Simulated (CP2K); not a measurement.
# C2H5FOSSi (SMILES CC(=S)O[SiH2]F) at GFN1-xTB

What is the energy difference between two shapes of C2H5FOSSi at GFN1-xTB? 

The calculation is run with CP2K 2026.2.

2 further runs of the same task are left out: 2 that didn't finish.

## (1) Starting point

C2H5FOSSi has 11 atoms, charge 0, and is taken as a singlet. SMILES: `CC(=S)O[SiH2]F`. The shape comes from a force field and isn't a relaxed structure. This is one conformer, not always the lowest.

Bond lengths: C1–C2 1.533 Å, C2–S3 1.697 Å, C2–O4 1.364 Å, O4–Si5 1.597 Å, Si5–F6 1.598 Å, C1–H7 1.121 Å, C1–H8 1.030 Å, C1–H9 1.077 Å, Si5–H10 1.470 Å, Si5–H11 1.519 Å. Some angles: C1–C2–S3 124.6°, C1–C2–O4 117.2°, S3–C2–O4 118.2°, C2–O4–Si5 131.1°, O4–Si5–F6 106.6°, C2–C1–H7 107.4°, C2–C1–H8 112.0°, C2–C1–H9 107.1°, O4–Si5–H10 111.8°, O4–Si5–H11 109.5°.

## (2) A single-point energy at GFN1-xTB

The input, gas.inp:

```
&GLOBAL
   PROJECT_NAME gas
   RUN_TYPE ENERGY
   PRINT_LEVEL MEDIUM
&END GLOBAL

&FORCE_EVAL
   METHOD QS
   &DFT
      CHARGE 0
      MULTIPLICITY 1
      # Quickstep
      &QS
         METHOD XTB
         EPS_DEFAULT 1.0E-10
         &XTB
            GFN_TYPE TBLITE
            &TBLITE
               METHOD GFN1
            &END TBLITE
            CHECK_ATOMIC_CHARGES F
         &END XTB
      &END QS
      # isolated system
      &POISSON
         PERIODIC NONE
         POISSON_SOLVER ANALYTIC
      &END POISSON
      # self-consistent field
      &SCF
         SCF_GUESS ATOMIC
         EPS_SCF 1.0E-07
         MAX_SCF 150
         ADDED_MOS 4
         &DIAGONALIZATION
            ALGORITHM STANDARD
         &END DIAGONALIZATION
         &MIXING
            METHOD DIRECT_P_MIXING
            ALPHA 0.4
         &END MIXING
      &END SCF
      # extra output
      &PRINT
         &MOMENTS
            PERIODIC F
            REFERENCE COM
            MAX_MOMENT 1
         &END MOMENTS
         &MO ON
            ENERGIES T
            OCCUPATION_NUMBERS T
            NDIGITS 6
            &EACH
               QS_SCF 0
            &END EACH
            ADD_LAST NUMERIC
         &END MO
         &HIRSHFELD OFF
         &END HIRSHFELD
      &END PRINT
   &END DFT
   &SUBSYS
      &CELL
         ABC [angstrom] 20.5 19.3 21.3
         PERIODIC NONE
      &END CELL
      &COORD
         C     -0.247200    -0.063200    -1.435600
         C     -0.989600     0.615400    -0.278700
         S     -2.404600     1.536200    -0.451000
         O     -0.445500     0.496300     0.966200
         Si     0.793000    -0.363700     1.493200
         F      2.058900     0.077000     0.623500
         H     -0.813100     0.163400    -2.376600
         H     -0.195700    -1.084300    -1.314200
         H      0.711700     0.418300    -1.522700
         H      0.551100    -1.807800     1.359900
         H      1.046400    -0.044500     2.956600
      &END COORD
      &TOPOLOGY
         &CENTER_COORDINATES
         &END CENTER_COORDINATES
      &END TOPOLOGY
   &END SUBSYS
&END FORCE_EVAL
```

Launch:

```bash
$ OMP_NUM_THREADS=1 cp2k.psmp gas.inp > gas.out
```

Output:

```text
CP2K| version string:                                       CP2K version 2026.2
[...]
 GLOBAL| Method name                                                        CP2K
[...]
 GLOBAL| Run type                                                         ENERGY
[...]
                             - Atoms:                                         11
[...]
                             - Spherical basis functions:                     44
[...]
 Number of electrons:                                                         36
[...]
  *** SCF run converged in    22 steps ***
[...]
  Fermi energy:                                                -0.33653663734410
[...]
 TB_DIPOLE| Moment [Debye]          1.01848377      -2.08095712      -0.28265695
 TB_DIPOLE| Derivative [a.u.]       0.00000000       0.00000000       0.00000000
[...]
 ENERGY| Total FORCE_EVAL ( QS ) energy [hartree]            -22.438657609099049
[...]
```

Wall time 1.1 s (1 thread of Intel Xeon Platinum 8375C at 2.90GHz (Ice Lake), shared host); peak memory 0.19 GiB.

## (3) The distorted shape, same level

The input, run.inp:

```
&FORCE_EVAL
   METHOD QS
   &DFT
      &QS
         METHOD XTB
         EPS_DEFAULT 1.0E-10
         &XTB
            GFN_TYPE TBLITE
            &TBLITE
               METHOD GFN1
            &END TBLITE
            CHECK_ATOMIC_CHARGES F
         &END XTB
      &END QS
      &POISSON
         PERIODIC NONE
         POISSON_SOLVER ANALYTIC
      &END POISSON
      &SCF
         SCF_GUESS ATOMIC
         EPS_SCF 1.0E-07
         MAX_SCF 150
         ADDED_MOS 4
         &DIAGONALIZATION
            ALGORITHM STANDARD
         &END DIAGONALIZATION
         &MIXING
            METHOD DIRECT_P_MIXING
            ALPHA 0.4
         &END MIXING
      &END SCF
      &PRINT
         &MOMENTS
            PERIODIC F
            REFERENCE COM
            MAX_MOMENT 1
         &END MOMENTS
         &MO ON
            ENERGIES T
            OCCUPATION_NUMBERS T
            NDIGITS 6
            &EACH
               QS_SCF 0
            &END EACH
            ADD_LAST NUMERIC
         &END MO
         &HIRSHFELD OFF
         &END HIRSHFELD
      &END PRINT
   &END DFT
   &SUBSYS
      &CELL
         ABC 20.6 19.3 21.4
         PERIODIC NONE
      &END CELL
      &COORD
         C     -0.307117     0.028765    -1.411566
         C     -0.968758     0.584841    -0.261387
         S     -2.489742     1.497263    -0.487627
         O     -0.405554     0.467702     0.980343
         Si     0.774253    -0.331550     1.568606
         F      2.077319    -0.001373     0.577659
         H     -0.912944     0.196399    -2.417653
         H     -0.206676    -1.113878    -1.300043
         H      0.646592     0.388838    -1.481652
         H      0.502452    -1.799308     1.405350
         H      1.085940    -0.038264     2.948507
      &END COORD
      &TOPOLOGY
         &CENTER_COORDINATES
         &END CENTER_COORDINATES
      &END TOPOLOGY
   &END SUBSYS
&END FORCE_EVAL

&GLOBAL
   PROJECT_NAME run
   RUN_TYPE ENERGY
   PRINT_LEVEL MEDIUM
&END GLOBAL
```

Launch:

```bash
$ OMP_NUM_THREADS=1 cp2k.psmp -i run.inp -o run.out
```

Output:

```text
CP2K| version string:                                       CP2K version 2026.2
[...]
 GLOBAL| Method name                                                        CP2K
[...]
 GLOBAL| Run type                                                         ENERGY
[...]
                             - Atoms:                                         11
[...]
                             - Spherical basis functions:                     44
[...]
 Number of electrons:                                                         36
[...]
  *** SCF run converged in    21 steps ***
[...]
  Fermi energy:                                                -0.34636187839059
[...]
 TB_DIPOLE| Moment [Debye]          0.88580224      -1.86782844       0.02589611
 TB_DIPOLE| Derivative [a.u.]       0.00000000       0.00000000       0.00000000
[...]
 ENERGY| Total FORCE_EVAL ( QS ) energy [hartree]            -22.414256265376292
[...]
```

Run time: 1.2 s. Hardware: 1 thread of Intel Xeon Platinum 8375C at 2.90GHz (Ice Lake), shared host; peak memory 0.19 GiB.

## (4) What came out

At GFN1-xTB:

| quantity | value |
| --- | --- |
| first shape: total energy | -22.43866 Eh |
| first shape: dipole moment (from atomic charges alone) | 2.33 D |
| first shape: HOMO energy | -10.52 eV |
| first shape: LUMO energy | -8.28 eV |
| first shape: HOMO–LUMO gap | 2.24 eV |
| distorted shape: total energy | -22.41426 Eh |
| distorted shape: dipole moment (from atomic charges alone) | 2.07 D |
| distorted shape: HOMO energy | -10.43 eV |
| distorted shape: LUMO energy | -8.55 eV |
| distorted shape: HOMO–LUMO gap | 1.88 eV |
| energy change with the atoms displaced | 0.664 eV |

**Reading.** With the atoms displaced the energy rises by 0.66 eV (15.3 kcal/mol). The first shape isn't relaxed at this level, so the change isn't measured from a minimum. The dipole (first shape) comes from point charges on the atoms alone, without atomic dipoles, so it is partial. The dipole (distorted shape) comes from point charges on the atoms alone, without atomic dipoles, so it is partial.
